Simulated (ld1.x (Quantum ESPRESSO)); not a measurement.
# A TM potential for Zn, from input to tests, part 2 of 2

Task: generate the file, and judge it by its errors in other configurations, its logarithmic derivatives, its ghosts and its cutoff.

ld1.x (Quantum ESPRESSO) 7.5; LDA (PW92), scalar-relativistic. Earlier steps stand in the parts before.

**3. Transferability test**

File Zn.test.in:

```
 &input
   title='Zn', zed=30., rel=1, dft='PW', iswitch=2,
   config='[Ar] 3d10 4s2 4p0'
 /
 &test
   file_pseudo='Zn.UPF', nconf=10,
   configts(1)='3d10 4s2 4p0',
   configts(2)='3d10 4s1 4p0',
   configts(3)='3d10 4s0 4p0',
   configts(4)='3d9 4s0 4p0',
   configts(5)='3d9 4s2 4p1',
   configts(6)='3d10 4s0 4p2',
   configts(7)='3d10 4s1.5 4p0',
   configts(8)='3d10 4s1 4p1',
   configts(9)='3d10 4s1 4p0', lsdts(9)=1,
   configts(10)='3d9 4s0 4p0', lsdts(10)=1
 /
```

Command:

```sh
ld1.x < Zn.test.in > Zn.test.out
```

Zn.test.out, the pseudopotential blocks, each with the warnings that came before it:

```text
     ---------------------- Testing the pseudopotential ----------------------

     Zn
     scalar relativistic calculation

     atomic number is 30.00   valence charge is 12.00
     dft =PW   lsd =0 sic =0 latt =0  beta=0.20 tr2=1.0E-14
     mesh =1201 r(mesh) =  99.36527 xmin = -7.00 dx = 0.01250

     n l     nl             e AE (Ry)        e PS (Ry)    De AE-PS (Ry)
     3 2     3D   1(10.00)       -0.76619       -0.76616       -0.00003
     1 0     4S   1( 2.00)       -0.45713       -0.45713        0.00000
     2 1     4P   1( 0.00)       -0.09037       -0.09037        0.00000

     eps = 3.9E-15  iter = 14

     Etot =   -3586.640087 Ry,   -1793.320044 Ha,  -48798.724372 eV
     Etotps =  -179.447315 Ry,     -89.723658 Ha,   -2441.505104 eV

     Ekin =     204.827098 Ry,     102.413549 Ha,    2786.814636 eV
     Encl =    -428.805819 Ry,    -214.402909 Ha,   -5834.200382 eV
     Ehrt =     122.150022 Ry,      61.075011 Ha,    1661.935708 eV
     Ecxc =     -78.697398 Ry,     -39.348699 Ha,   -1070.732641 eV
     (Ecc =     -51.508153 Ry,     -25.754076 Ha,    -700.804119 eV)
     Epseu=       1.078782 Ry,       0.539391 Ha,      14.677574 eV

     ---------------------- End of pseudopotential test ----------------------

     ---------------------- Testing the pseudopotential ----------------------

     Zn
     scalar relativistic calculation

     atomic number is 30.00   valence charge is 12.00
     dft =PW   lsd =0 sic =0 latt =0  beta=0.20 tr2=1.0E-14
     mesh =1201 r(mesh) =  99.36527 xmin = -7.00 dx = 0.01250

     n l     nl             e AE (Ry)        e PS (Ry)    De AE-PS (Ry)
     3 2     3D   1(10.00)       -1.47890       -1.47364       -0.00525  !
     1 0     4S   1( 1.00)       -1.05408       -1.05526        0.00118
     2 1     4P   1( 0.00)       -0.58749       -0.58907        0.00157

     eps = 2.3E-15  iter = 16

     Etot =   -3585.891572 Ry,   -1792.945786 Ha,  -48788.540306 eV
     Etotps =  -178.698308 Ry,     -89.349154 Ha,   -2431.314346 eV
     dEtot_ae =       0.748515 Ry
     dEtot_ps =       0.749007 Ry,   Delta E=      -0.000492 Ry

     Ekin =     205.741108 Ry,     102.870554 Ha,    2799.250385 eV
     Encl =    -420.930120 Ry,    -210.465060 Ha,   -5727.046033 eV
     Ehrt =     114.046977 Ry,      57.023489 Ha,    1551.688175 eV
     Ecxc =     -78.281701 Ry,     -39.140850 Ha,   -1065.076798 eV
     (Ecc =     -51.508153 Ry,     -25.754076 Ha,    -700.804119 eV)
     Epseu=       0.725426 Ry,       0.362713 Ha,       9.869926 eV

     ---------------------- End of pseudopotential test ----------------------

     Warning: n=1, l=0 expected 0 nodes, found 1
     Warning: n=2, l=1 expected 0 nodes, found 1
     ---------------------- Testing the pseudopotential ----------------------

     Zn
     scalar relativistic calculation

     atomic number is 30.00   valence charge is 12.00
     dft =PW   lsd =0 sic =0 latt =0  beta=0.20 tr2=1.0E-14
     mesh =1201 r(mesh) =  99.36527 xmin = -7.00 dx = 0.01250

     n l     nl             e AE (Ry)        e PS (Ry)    De AE-PS (Ry)
     3 2     3D   1(10.00)       -2.29510       -2.28632       -0.00878  !
     1 0     4S   1( 0.00)       -1.70795       -1.71778        0.00982  !
     2 1     4P   1( 0.00)       -1.15337       -1.17633        0.02296  !

     eps = 5.9E-15  iter = 15

     Etot =   -3584.512505 Ry,   -1792.256252 Ha,  -48769.777135 eV
     Etotps =  -177.315784 Ry,     -88.657892 Ha,   -2412.504149 eV
     dEtot_ae =       2.127583 Ry
     dEtot_ps =       2.131531 Ry,   Delta E=      -0.003948 Ry

     Ekin =     207.165602 Ry,     103.582801 Ha,    2818.631607 eV
     Encl =    -412.082175 Ry,    -206.041088 Ha,   -5606.663620 eV
     Ehrt =     105.449841 Ry,      52.724921 Ha,    1434.718183 eV
     Ecxc =     -77.849052 Ry,     -38.924526 Ha,   -1059.190318 eV
     (Ecc =     -51.508153 Ry,     -25.754076 Ha,    -700.804119 eV)

     ---------------------- End of pseudopotential test ----------------------

     ---------------------- Testing the pseudopotential ----------------------

     Zn
     scalar relativistic calculation

     atomic number is 30.00   valence charge is 12.00
     dft =PW   lsd =0 sic =0 latt =0  beta=0.20 tr2=1.0E-14
     mesh =1201 r(mesh) =  99.36527 xmin = -7.00 dx = 0.01250

     n l     nl             e AE (Ry)        e PS (Ry)    De AE-PS (Ry)
     3 2     3D   1( 9.00)       -3.75365       -3.77115        0.01750  !
     1 0     4S   1( 0.00)       -2.62172       -2.62172        0.00000
     2 1     4P   1( 0.00)       -1.95525       -1.95525        0.00000

     eps = 3.5E-15  iter = 18

     Etot =   -3581.506690 Ry,   -1790.753345 Ha,  -48728.880937 eV
     Etotps =  -174.307942 Ry,     -87.153971 Ha,   -2371.580370 eV
     dEtot_ae =       5.133398 Ry
     dEtot_ps =       5.139373 Ry,   Delta E=      -0.005975 Ry

     Ekin =     201.492824 Ry,     100.746412 Ha,    2741.449523 eV
     Encl =    -390.549117 Ry,    -195.274559 Ha,   -5313.691441 eV
     Ehrt =      91.081734 Ry,      45.540867 Ha,    1239.230124 eV
     Ecxc =     -76.333382 Ry,     -38.166691 Ha,   -1038.568576 eV
     (Ecc =     -51.508153 Ry,     -25.754076 Ha,    -700.804119 eV)

     ---------------------- End of pseudopotential test ----------------------

     BEWARE! Errors in PS-KS equations
     Warning: n=3, l=2 expected 0 nodes, found 1
     ---------------------- Testing the pseudopotential ----------------------

     Zn
     scalar relativistic calculation

     atomic number is 30.00   valence charge is 12.00
     dft =PW   lsd =0 sic =0 latt =0  beta=0.20 tr2=1.0E-14
     mesh =1201 r(mesh) =  99.36527 xmin = -7.00 dx = 0.01250

     n l     nl             e AE (Ry)        e PS (Ry)    De AE-PS (Ry)
     3 2     3D   1( 9.00)       -1.35579       -3.77115        2.41536  !
     1 0     4S   1( 2.00)       -0.65185       -0.65185        0.00000
     2 1     4P   1( 1.00)       -0.20160       -0.20160        0.00000

     eps = 9.3E-15  iter = 29

     Etot =   -3585.731283 Ry,   -1792.865641 Ha,  -48786.359456 eV
     Etotps =  -175.813243 Ry,     -87.906621 Ha,   -2392.061027 eV
     dEtot_ae =       0.908805 Ry
     dEtot_ps =       3.634073 Ry,   Delta E=      -2.725268 Ry

     Ekin =     199.987521 Ry,      99.993761 Ha,    2720.968840 eV
     Encl =    -390.549115 Ry,    -195.274557 Ha,   -5313.691408 eV
     Ehrt =      91.081733 Ry,      45.540867 Ha,    1239.230114 eV
     Ecxc =     -76.333382 Ry,     -38.166691 Ha,   -1038.568573 eV
     (Ecc =     -51.508153 Ry,     -25.754076 Ha,    -700.804119 eV)

     ---------------------- End of pseudopotential test ----------------------

     ---------------------- Testing the pseudopotential ----------------------

     Zn
     scalar relativistic calculation

     atomic number is 30.00   valence charge is 12.00
     dft =PW   lsd =0 sic =0 latt =0  beta=0.20 tr2=1.0E-14
     mesh =1201 r(mesh) =  99.36527 xmin = -7.00 dx = 0.01250

     n l     nl             e AE (Ry)        e PS (Ry)    De AE-PS (Ry)
     3 2     3D   1(10.00)       -1.05823       -1.04934       -0.00889  !
     1 0     4S   1( 0.00)       -0.64226       -0.64118       -0.00109
     2 1     4P   1( 2.00)       -0.22009       -0.22002       -0.00007

     eps = 5.7E-15  iter = 14

     Etot =   -3585.849722 Ry,   -1792.924861 Ha,  -48787.970899 eV
     Etotps =  -178.657652 Ry,     -89.328826 Ha,   -2430.761185 eV
     dEtot_ae =       0.790366 Ry
     dEtot_ps =       0.789663 Ry,   Delta E=       0.000702 Ry

     Ekin =     206.549558 Ry,     103.274779 Ha,    2810.249901 eV
     Encl =    -426.103769 Ry,    -213.051884 Ha,   -5797.437117 eV
     Ehrt =     118.927606 Ry,      59.463803 Ha,    1618.092510 eV
     Ecxc =     -78.481655 Ry,     -39.240827 Ha,   -1067.797313 eV
     (Ecc =     -51.508153 Ry,     -25.754076 Ha,    -700.804119 eV)
     Epseu=       0.450608 Ry,       0.225304 Ha,       6.130834 eV

     ---------------------- End of pseudopotential test ----------------------

     ---------------------- Testing the pseudopotential ----------------------

     Zn
     scalar relativistic calculation

     atomic number is 30.00   valence charge is 12.00
     dft =PW   lsd =0 sic =0 latt =0  beta=0.20 tr2=1.0E-14
     mesh =1201 r(mesh) =  99.36527 xmin = -7.00 dx = 0.01250

     n l     nl             e AE (Ry)        e PS (Ry)    De AE-PS (Ry)
     3 2     3D   1(10.00)       -1.10725       -1.10470       -0.00254
     1 0     4S   1( 1.50)       -0.74510       -0.74542        0.00033
     2 1     4P   1( 0.00)       -0.32476       -0.32515        0.00039

     eps = 7.8E-15  iter = 18

     Etot =   -3586.340570 Ry,   -1793.170285 Ha,  -48794.649228 eV
     Etotps =  -179.147694 Ry,     -89.573847 Ha,   -2437.428547 eV
     dEtot_ae =       0.299518 Ry
     dEtot_ps =       0.299621 Ry,   Delta E=      -0.000104 Ry

     Ekin =     205.231081 Ry,     102.615540 Ha,    2792.311103 eV
     Encl =    -425.016064 Ry,    -212.508032 Ha,   -5782.638143 eV
     Ehrt =     118.193934 Ry,      59.096967 Ha,    1608.110392 eV
     Ecxc =     -78.495252 Ry,     -39.247626 Ha,   -1067.982313 eV
     (Ecc =     -51.508153 Ry,     -25.754076 Ha,    -700.804119 eV)
     Epseu=       0.938608 Ry,       0.469304 Ha,      12.770413 eV

     ---------------------- End of pseudopotential test ----------------------

     ---------------------- Testing the pseudopotential ----------------------

     Zn
     scalar relativistic calculation

     atomic number is 30.00   valence charge is 12.00
     dft =PW   lsd =0 sic =0 latt =0  beta=0.20 tr2=1.0E-14
     mesh =1201 r(mesh) =  99.36527 xmin = -7.00 dx = 0.01250

     n l     nl             e AE (Ry)        e PS (Ry)    De AE-PS (Ry)
     3 2     3D   1(10.00)       -0.92595       -0.92181       -0.00414
     1 0     4S   1( 1.00)       -0.56160       -0.56134       -0.00026
     2 1     4P   1( 1.00)       -0.16565       -0.16572        0.00006

     eps = 5.1E-15  iter = 18

     Etot =   -3586.259154 Ry,   -1793.129577 Ha,  -48793.541509 eV
     Etotps =  -179.066470 Ry,     -89.533235 Ha,   -2436.323435 eV
     dEtot_ae =       0.380933 Ry
     dEtot_ps =       0.380846 Ry,   Delta E=       0.000088 Ry

     Ekin =     205.655751 Ry,     102.827876 Ha,    2798.089042 eV
     Encl =    -427.297197 Ry,    -213.648599 Ha,   -5813.674537 eV
     Ehrt =     120.356334 Ry,      60.178167 Ha,    1637.531345 eV
     Ecxc =     -78.572867 Ry,     -39.286434 Ha,   -1069.038318 eV
     (Ecc =     -51.508153 Ry,     -25.754076 Ha,    -700.804119 eV)
     Epseu=       0.791509 Ry,       0.395755 Ha,      10.769034 eV

     ---------------------- End of pseudopotential test ----------------------

     ---------------------- Testing the pseudopotential ----------------------

     Zn
     scalar relativistic calculation

     atomic number is 30.00   valence charge is 12.00
     dft =PW   lsd =1 sic =0 latt =0  beta=0.20 tr2=1.0E-14
     mesh =1201 r(mesh) =  99.36527 xmin = -7.00 dx = 0.01250

     n l     nl             e AE (Ry)        e PS (Ry)    De AE-PS (Ry)
     3 2     3D   1( 5.00)       -1.48199       -1.47684       -0.00515  !
     1 0     4S   1( 1.00)       -1.08654       -1.08789        0.00136
     2 1     4P   1( 0.00)       -0.61514       -0.61666        0.00152
     3 2     3D   2( 5.00)       -1.46724       -1.46272       -0.00451
     1 0     4S   2( 0.00)       -1.00705       -1.00851        0.00146
     2 1     4P   2( 0.00)       -0.54592       -0.54791        0.00199

     eps = 8.4E-15  iter = 16

     Etot =   -3585.911117 Ry,   -1792.955558 Ha,  -48788.806221 eV
     Etotps =  -178.717839 Ry,     -89.358920 Ha,   -2431.580078 eV
     dEtot_ae =       0.728971 Ry
     dEtot_ps =       0.729476 Ry,   Delta E=      -0.000505 Ry

     Ekin =     205.789793 Ry,     102.894896 Ha,    2799.912770 eV
     Encl =    -420.995519 Ry,    -210.497760 Ha,   -5727.935839 eV
     Ehrt =     114.082837 Ry,      57.041419 Ha,    1552.176075 eV
     Ecxc =     -78.307162 Ry,     -39.153581 Ha,   -1065.423209 eV
     (Ecc =     -51.508153 Ry,     -25.754076 Ha,    -700.804119 eV)
     Epseu=       0.712211 Ry,       0.356106 Ha,       9.690126 eV

     ---------------------- End of pseudopotential test ----------------------

     ---------------------- Testing the pseudopotential ----------------------

     Zn
     scalar relativistic calculation

     atomic number is 30.00   valence charge is 12.00
     dft =PW   lsd =1 sic =0 latt =0  beta=0.20 tr2=1.0E-14
     mesh =1201 r(mesh) =  99.36527 xmin = -7.00 dx = 0.01250

     n l     nl             e AE (Ry)        e PS (Ry)    De AE-PS (Ry)
     3 2     3D   1( 5.00)       -3.79293       -3.81153        0.01860  !
     1 0     4S   1( 0.00)       -2.63273       -3.30440        0.67167  !
     2 1     4P   1( 0.00)       -1.96331       -1.96331        0.00000
     3 2     3D   2( 4.00)       -3.71063       -3.72655        0.01592  !
     1 0     4S   2( 0.00)       -2.60970       -3.21349        0.60379  !
     2 1     4P   2( 0.00)       -1.94644       -1.94644        0.00000

     eps = 5.2E-15  iter = 18

     Etot =   -3581.527261 Ry,   -1790.763630 Ha,  -48729.160821 eV
     Etotps =  -174.329185 Ry,     -87.164592 Ha,   -2371.869389 eV
     dEtot_ae =       5.112827 Ry
     dEtot_ps =       5.118131 Ry,   Delta E=      -0.005304 Ry

     Ekin =     201.531586 Ry,     100.765793 Ha,    2741.976919 eV
     Encl =    -390.597529 Ry,    -195.298764 Ha,   -5314.350113 eV
     Ehrt =      91.095090 Ry,      45.547545 Ha,    1239.411835 eV
     Ecxc =     -76.358332 Ry,     -38.179166 Ha,   -1038.908031 eV
     (Ecc =     -51.508153 Ry,     -25.754076 Ha,    -700.804119 eV)

     ---------------------- End of pseudopotential test ----------------------
```

1 test gave no usable energy difference (3d9 4s2 4p1).

Energies count from the reference configuration 3d10 4s2 4p0; the error is all-electron less pseudo. Spin-polarised rows fill open shells by Hund's rule and count from the unpolarised reference. A star marks tests that logged a warning.

```csv
valence configuration,charge,ΔE all-electron (eV),error AE − PS (meV)
3d10 4s1 4p0,+1,10.184,-6.7
3d10 4s0 4p0 *,+2,28.947,-54
3d9 4s0 4p0,+3,69.843,-81
3d10 4s0 4p2,0,10.753,+9.6
3d10 4s1.5 4p0,+0.5,4.075,-1.4
3d10 4s1 4p1,0,5.183,+1.2
3d10 4s1 4p0 (spin-polarised),+1,9.918,-6.9
3d9 4s0 4p0 (spin-polarised),+3,69.564,-72
```

**4. Scattering by logarithmic derivatives**

Taken from the files of the generation run. The phase is arctan(r·u′/u) with u = r·R, unwrapped, with energies in Ry. A pole is an energy at which the radial function vanishes at the test radius. The pseudo phase is shifted by a multiple of π to meet the all-electron one at the reference energy. Levels narrower than the energy grid can be missing from the poles. The last column is the largest difference on the grid between −1 and +1 Ry.

```tsv
channel	radius (bohr)	reference (Ry)	poles AE	poles PS	window around the reference with phases within 0.05 rad (Ry)	largest difference near zero (rad)
s	3.69	-0.46	-0.17, 3.10	-0.17, 1.54, 3.49	below 0.7	0.121
p	3.69	-0.09	0.52, 3.86	0.51, 3.26	below 1.4	0.008
d	3.69	-0.77	-0.76, 1.72	-0.76, 1.72	below 3.2	0.002
```

Phases (rad) along the scan:

```csv
E (Ry),s AE,s PS,p AE,p PS
-3.00,1.403,1.403,1.409,1.409
-2.52,1.384,1.384,1.392,1.392
-2.04,1.356,1.356,1.370,1.370
-1.56,1.310,1.310,1.335,1.335
-1.08,1.199,1.198,1.274,1.274
-0.60,0.114,0.113,1.113,1.113
-0.12,-1.601,-1.603,-0.174,-0.174
0.36,-1.802,-1.812,-1.485,-1.487
0.84,-2.094,-2.215,-1.689,-1.697
1.32,-3.507,-4.360,-1.876,-1.916
1.80,-4.404,-5.435,-2.559,-3.107
2.28,-4.590,-7.589,-4.229,-4.420
2.76,-4.673,-7.757,-4.537,-4.620
3.24,-4.727,-7.827,-4.640,-4.710
3.72,-4.775,-7.876,-4.698,-4.785
4.20,-4.832,-7.921,-4.744,-4.902
4.68,-4.928,-7.976,-4.790,-5.469
```

**5. Plane-wave convergence, by spherical Bessel functions**

This step uses the generator's waves and projectors in a separate script. Basis: spherical Bessel functions vanishing at 20 bohr, q² up to the cutoff; potential fixed at the reference.

All-electron valence levels (Ry): 4s -0.4571, 4p -0.0904, 3d -0.7662. The lowest levels of each channel (Ry) by cutoff; the last column sums, over occupied levels, occupation times the distance from the level at 400 Ry. A positive value at high cutoff is not a bound level.

```csv
cutoff (Ry),s #1,s #2,p #1,p #2,d #1,f #1,Σ f·Δε (mRy)
8,-1.4860,-0.4410,-0.0903,0.0511,0.0678,0.1156,8369.3
25,-21.5627,-0.4557,-0.0904,0.0509,0.0675,0.1156,8336.8
50,-38.6151,-0.4571,-7.0108,-0.0904,0.0670,0.1156,8329.2
100,-47.5308,-0.4571,-16.4213,-0.0904,0.0446,0.1156,8104.9
180,-49.5271,-0.4571,-20.0057,-0.0904,-0.5986,0.1156,1673.4
400,-49.5954,-0.4571,-20.3731,-0.0904,-0.7659,0.1156,0.0
```

The sum stays within 10 mRy only somewhere over 300 Ry and within 1 mRy only somewhere over 300 Ry. The sum leaves out empty levels, which can need more. Ghost test: ghost states, bound below the all-electron valence or empty levels of the same l: s at -674.8 eV, p at -277.2 eV.

**6. Outcome**

This closing draws on all 2 parts.

| quantity | value |
| --- | --- |
| cutoffs for 10 and 1 mRy, occupied levels | over 300 Ry and over 300 Ry |
| bound ghosts | s at -674.78 eV, p at -277.19 eV |
| largest test error (AE − PS), unpolarised tests | -81 meV, for 3d9 4s0 4p0 (1 test unsolved) |
| largest phase difference near zero energy, channels read | 0.121 rad |

In words: It has a bound ghost (s, p), a state that the atom doesn't have, and that rules the file out. By total energies transferability is fair where solved: the largest error is 81 meV on 69.8 eV, for 3d9 4s0 4p0. That test lies far up in energy; among those under 40 eV, nearer to bonding, the largest error is 54 meV. Of the tests 1 gave no usable energy difference, which is a warning in itself. The potential is very hard: the looser tolerance needs over 300 Ry. The slowest occupied level is 3d: taken alone it needs over 300 Ry to come within 1 mRy, against 30 Ry for 4s. Of the channels read, s scatters worst near zero energy, by up to 0.12 rad. The pseudo curves have a pole with no partner nearby in the atom's: s at 1.54 Ry. At positive energy that is a spurious or a displaced resonance. All of this concerns the isolated atom, not yet a solid.

Timing: the calculation behind this took 1.5 s of wall time on one thread of Arm Neoverse V2. The machine was shared, so the time is rough.
